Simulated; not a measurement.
**CH4 (methane): BHLYP/def2-TZVPP**

What is the electronic atomisation energy of CH4 (methane) at BHLYP/def2-TZVPP? 

Program for the calculation: unnamed code.

33 further runs of the same task are left out: 33 set aside as unsound or not needed.

## Step 1: The structure to begin with

CH4: 5 atoms, total charge 0, spin state singlet. SMILES: `C`. The coordinates come from a PBE0-D4/def2-TZVP relaxation.

Bond lengths: C1–H2 1.090 Å, C1–H3 1.090 Å, C1–H4 1.090 Å, C1–H5 1.090 Å. Angles: H2–C1–H3 109.5°, H2–C1–H4 109.5°, H2–C1–H5 109.5°, H3–C1–H4 109.5°, H3–C1–H5 109.5°, H4–C1–H5 109.5°.

## Step 2: The energy at BHLYP/def2-TZVPP

Input file in.yaml:

```yaml
crystal:
  periodic: [false, false, false]
  atoms:
    - {symbol: C, position_ang: [0.000000, -0.000000, -0.000000]}
    - {symbol: H, position_ang: [0.159000, -0.243200, 1.050200]}
    - {symbol: H, position_ang: [-1.006700, 0.395200, -0.132900]}
    - {symbol: H, position_ang: [0.119700, -0.899500, -0.603300]}
    - {symbol: H, position_ang: [0.728100, 0.747400, -0.313900]}
basis:
  gaussian: {orbitals: def2-TZVPP}
hamiltonian: {xc: {name: BHLYP}}
accuracy: high
output: {orbitals: {seedname: orbitals}}
```

The run is started by

```
$ dft run in.yaml --threads 1 --pin off --max-ram 3480MiB --events-out events.jsonl --progress --plain --runs-dir runs
```

The program printed:

```text
Warning: RAYON_NUM_THREADS=1 ignored (pool sized by the plan → 1); use --threads N
Functional definition: BHLYP
  name "BHLYP"
  parameter a = 0.5
  exchange = (1 - a)*b88_x + a*exact_x
  correlation = lyp_c
1514 factors; integrals over basis functions are off by at most 3.1e-9 eV
mean field evaluation 1: about -1099.0646 eV, gradient 3.7e1 eV
mean field evaluation 2: about -1100.1155 eV, gradient 2.9e1 eV
mean field evaluation 4: about -1102.1294 eV, gradient 6.7e-1 eV
mean field evaluation 8: about -1102.1299 eV, gradient 5.9e-3 eV
mean field evaluation 16: about -1102.1299 eV, gradient 2.5e-8 eV
mean field -1102.12985744 eV, -40.5025252105 hartree, gradient 2.5e-8 eV, S^2 0.000000; 0 other end points of the search recorded, 0 dependent functions left out
reference -1102.12987851 eV, -40.5025259848 hartree; 5, 5 occupied and 82, 82 virtual orbitals, 1514 factors
Total energy: -1102.12987851 eV, -40.5025259848 hartree
```

Run time: 4.2 s. Hardware: 1 thread of Arm Neoverse N1, shared host; peak memory 0.17 GiB.

## Step 3: The C atom, same level

Input file input.yaml:

```yaml
crystal:
  periodic: [false, false, false]
  atoms:
    - symbol: C
      position_ang: [0.000000, 0.000000, 0.000000]
basis:
  gaussian: {orbitals: def2-TZVPP}
magnetization: {spin_polarized: true, initial_magnetization: 2}
hamiltonian: {xc: {name: BHLYP}}
accuracy: high
```

The run is started by

```
$ dft run input.yaml --threads 1 --pin off --max-ram 3480MiB --events-out events.jsonl --progress --plain --runs-dir runs
```

The program printed:

```text
Warning: RAYON_NUM_THREADS=1 ignored (pool sized by the plan → 1); use --threads N
[... 5 set-up lines as earlier in the session ...]
312 factors; integrals over basis functions are off by at most 3.1e-9 eV
mean field evaluation 1: about -1029.7837 eV, gradient 4.4e0 eV
mean field evaluation 2: about -1029.8839 eV, gradient 8.4e-1 eV
mean field evaluation 4: about -1029.8894 eV, gradient 1.9e-1 eV
mean field evaluation 8: about -1029.8896 eV, gradient 2.5e-4 eV
mean field evaluation 16: about -1029.8896 eV, gradient 7.5e-8 eV
mean field -1029.88957459 eV, -37.8477437818 hartree, gradient 7.5e-8 eV, S^2 2.004971; 0 other end points of the search recorded, 0 dependent functions left out
reference -1029.88958997 eV, -37.8477443473 hartree; 4, 2 occupied and 27, 29 virtual orbitals, 312 factors
Total energy: -1029.88958997 eV, -37.8477443473 hartree
```

Wall time 0.7 s (1 thread of Arm Neoverse N1, shared host).

## Step 4: The H atom, same level

Input file job.yaml:

```yaml
crystal:
  periodic: [false, false, false]
  atoms:
    - symbol: H
      position_ang: [0.000000, 0.000000, 0.000000]
basis:
  gaussian: {orbitals: def2-TZVPP}
hamiltonian: {xc: {name: BHLYP}}
accuracy: high
magnetization: {spin_polarized: true, initial_magnetization: 1}
```

Run the same way, it converges to -0.49854 Eh (log not shown).

## Step 5: Outcome

At BHLYP/def2-TZVPP:

| quantity | value |
| --- | --- |
| molecule: total energy | -40.50253 Eh |
| molecule: HOMO energy | -12.47 eV |
| molecule: LUMO energy | 2.21 eV |
| molecule: HOMO–LUMO gap | 14.68 eV |
| C atom: total energy | -37.84774 Eh |
| C atom: ⟨S²⟩ | 2.005 |
| H atom: total energy | -0.49854 Eh |
| H atom: ⟨S²⟩ | 0.750 |
| electronic atomisation energy | 17.976 eV |

In words: Taking the molecule apart into free atoms costs 17.98 eV (415 kcal/mol), before zero-point energy and without spin-orbit coupling.
